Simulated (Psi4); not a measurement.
# SiCl3 (SMILES Cl[Si](Cl)Cl) at UPBE/cc-pwCVTZ (density fitting, sweep point 5)

What is the vertical ionisation energy of SiCl3 at UPBE/cc-pwCVTZ (density fitting, sweep point 5)? 

The results are computed with Psi4 1.11.

## Step 1: The structure to begin with

The species is SiCl3 (4 atoms), meant as a doublet with charge 0. SMILES: `Cl[Si](Cl)Cl`. The shape is that of a PBE0-D4/def2-TZVP optimisation.

Bond lengths: Cl1–Si2 2.043 Å, Si2–Cl3 2.043 Å, Si2–Cl4 2.043 Å. Angles: Cl1–Si2–Cl3 109.4°, Cl1–Si2–Cl4 109.4°, Cl3–Si2–Cl4 109.5°.

## Step 2: The energy at UPBE/cc-pwCVTZ (density fitting, sweep point 5)

Input file job.dat:

```
memory 1600 mb

molecule {
  0 2
  Cl    -2.88145439    -1.11796198     1.94660688
  Si     0.21939720     0.73585935     0.58694893
  Cl     3.20251886    -1.70793447     0.41385002
  Cl    -0.54046167     2.08984812    -2.94740584
  units au
  symmetry c1
}

set globals {
  basis cc-pwCVTZ
  reference uks
  puream true
  scf_type df
  dft_radial_points 99
  dft_spherical_points 590
  maxiter 100
}

energy_value = energy('pbe')
```

Command:

```
$ psi4 job.dat job.out -n 1
```

job.out, cut to the lines that bear on the results:

```text
[...]
  Running in c1 symmetry.
[...]
  Nuclear repulsion =  322.527487457441566
[...]
  Multiplicity = 2
[...]
  Nalpha       = 33
  Nbeta        = 32
[...]
    Number of basis functions: 236
[...]
   @DF-UKS iter   1: -1669.47838603542550    8.73139e-02   2.81627e-03 DIIS/ADIIS
[...]
   @DF-UKS iter   8: -1669.58547320390244   -1.49322e-07   4.30476e-07 DIIS
[...]
   @S^2 Observed:                7.519385729E-01
[...]
    Orbital Energies [Eh]
    ---------------------
    Alpha Occupied:
       1A   -100.680159     2A   -100.680159     3A   -100.680152
       4A    -65.503804     5A     -9.196598     6A     -9.196596
       7A     -9.196592     8A     -7.016751     9A     -7.016749
      10A     -7.016743    11A     -7.010725    12A     -7.010722
      13A     -7.010718    14A     -7.010082    15A     -7.010081
      16A     -7.010076    17A     -5.147504    18A     -3.558696
      19A     -3.557499    20A     -3.557498    21A     -0.801865
      22A     -0.769560    23A     -0.769551    24A     -0.493639
      25A     -0.397195    26A     -0.397182    27A     -0.357339
      28A     -0.328480    29A     -0.328463    30A     -0.309414
      31A     -0.309400    32A     -0.295346    33A     -0.215061
[...]
  @DF-UKS Final Energy: -1669.58547320390244
   => Energetics <=
    Nuclear Repulsion Energy =            322.5274874574415662
    One-Electron Energy =               -2950.5823768018217379
    Two-Electron Energy =                1063.4782748207162513
    DFT Exchange-Correlation Energy =    -105.0088586802384754
    Empirical Dispersion Energy =           0.0000000000000000
    VV10 Nonlocal Energy =                  0.0000000000000000
    Total Energy =                      -1669.5854732039024384
  UHF NO Occupations:
  HONO-2 :   31  A 1.9998526
  HONO-1 :   32  A 1.9993929
[...]
 Multipole Moments:
 ------------------------------------------------------------------------------------
     Multipole            Electronic (a.u.)      Nuclear  (a.u.)        Total (a.u.)
 ------------------------------------------------------------------------------------
 L = 1.  Multiply by 2.5417464519 to convert [e a0] to [Debye]
 Dipole X            :         -0.0536951            0.0921694            0.0384743
 Dipole Y            :         -0.1802740            0.3091565            0.1288825
 Dipole Z            :         -0.1437365            0.2465790            0.1028425
 Magnitude           :                                                    0.1693150
[...]
```

Run time: 29 s. Hardware: 1 thread of Intel Xeon Platinum 8259CL at 2.50GHz (Skylake/Cascade Lake), shared host; peak memory 1.4 GiB.

## Step 3: The singlet cation

Input file calc.in:

```
memory 1600 MB

molecule mol {
  1 1
  Cl    -2.88145439    -1.11796198     1.94660688
  Si     0.21939720     0.73585935     0.58694893
  Cl     3.20251886    -1.70793447     0.41385002
  Cl    -0.54046167     2.08984812    -2.94740584
  units au
  symmetry c1
}

set {
  basis cc-pwCVTZ
  puream true
  scf_type df
  dft_radial_points 99
  dft_spherical_points 590
}

e_tot = energy("pbe")
print_variables()
```

Command:

```
$ psi4 -i calc.in -o calc.out -n 1
```

calc.out, cut to the lines that bear on the results:

```text
[...]
  Running in c1 symmetry.
[...]
  Nuclear repulsion =  322.527487457441566
[...]
  Multiplicity = 1
[...]
  Nalpha       = 32
  Nbeta        = 32
[...]
    Number of basis functions: 236
[...]
   @DF-RKS iter   1: -1669.19515955232737    3.70540e-01   2.44251e-03 ADIIS/DIIS
[...]
   @DF-RKS iter   9: -1669.25893288625912   -3.61797e-09   2.07809e-07 DIIS
[...]
    Orbital Energies [Eh]
    ---------------------
    Doubly Occupied:
       1A   -100.912160     2A   -100.912150     3A   -100.912143
       4A    -65.776703     5A     -9.425868     6A     -9.425861
       7A     -9.425854     8A     -7.247612     9A     -7.247605
      10A     -7.247598    11A     -7.239906    12A     -7.239898
      13A     -7.239891    14A     -7.238316    15A     -7.238308
      16A     -7.238302    17A     -5.415565    18A     -3.829428
      19A     -3.824142    20A     -3.824140    21A     -1.020676
      22A     -0.986574    23A     -0.986571    24A     -0.713883
      25A     -0.613687    26A     -0.613678    27A     -0.570187
      28A     -0.539025    29A     -0.539005    30A     -0.519175
      31A     -0.519165    32A     -0.504273
[...]
  @DF-RKS Final Energy: -1669.25893288625912
   => Energetics <=
    Nuclear Repulsion Energy =            322.5274874574415662
    One-Electron Energy =               -2935.5743270810471586
    Two-Electron Energy =                1048.4428013250699223
    DFT Exchange-Correlation Energy =    -104.6548945877235042
    Empirical Dispersion Energy =           0.0000000000000000
    VV10 Nonlocal Energy =                  0.0000000000000000
    Total Energy =                      -1669.2589328862591174
[...]
 Multipole Moments:
 ------------------------------------------------------------------------------------
     Multipole            Electronic (a.u.)      Nuclear  (a.u.)        Total (a.u.)
 ------------------------------------------------------------------------------------
 L = 1.  Multiply by 2.5417464519 to convert [e a0] to [Debye]
 Dipole X            :          0.0661591            0.0921694            0.1583286
 Dipole Y            :          0.2213658            0.3091565            0.5305223
 Dipole Z            :          0.1761801            0.2465790            0.4227591
 Magnitude           :                                                    0.6965968
[...]
```

It took 20 s on 1 thread of Intel Xeon Platinum 8259CL at 2.50GHz (Skylake/Cascade Lake), shared host; peak memory 1.4 GiB.

## Step 4: Summary of results

At UPBE/cc-pwCVTZ (density fitting, sweep point 5):

| quantity | value |
| --- | --- |
| doublet SiCl3: total energy | -1669.58547 Eh |
| doublet SiCl3: dipole moment | 0.43 D |
| doublet SiCl3: HOMO energy (highest over α and β) | -5.85 eV |
| doublet SiCl3: LUMO energy (lowest over α and β) | -4.28 eV |
| doublet SiCl3: ⟨S²⟩ | 0.752 |
| singlet cation: total energy | -1669.25893 Eh |
| singlet cation: HOMO energy | -13.72 eV |
| singlet cation: LUMO energy | -11.75 eV |
| singlet cation: HOMO–LUMO gap | 1.97 eV |
| vertical ionisation energy (to the singlet cation) | 8.886 eV |

Removing an electron at fixed nuclei costs 8.89 eV (857 kJ/mol). Only the singlet of the ionised species was computed; a triplet could lie lower.
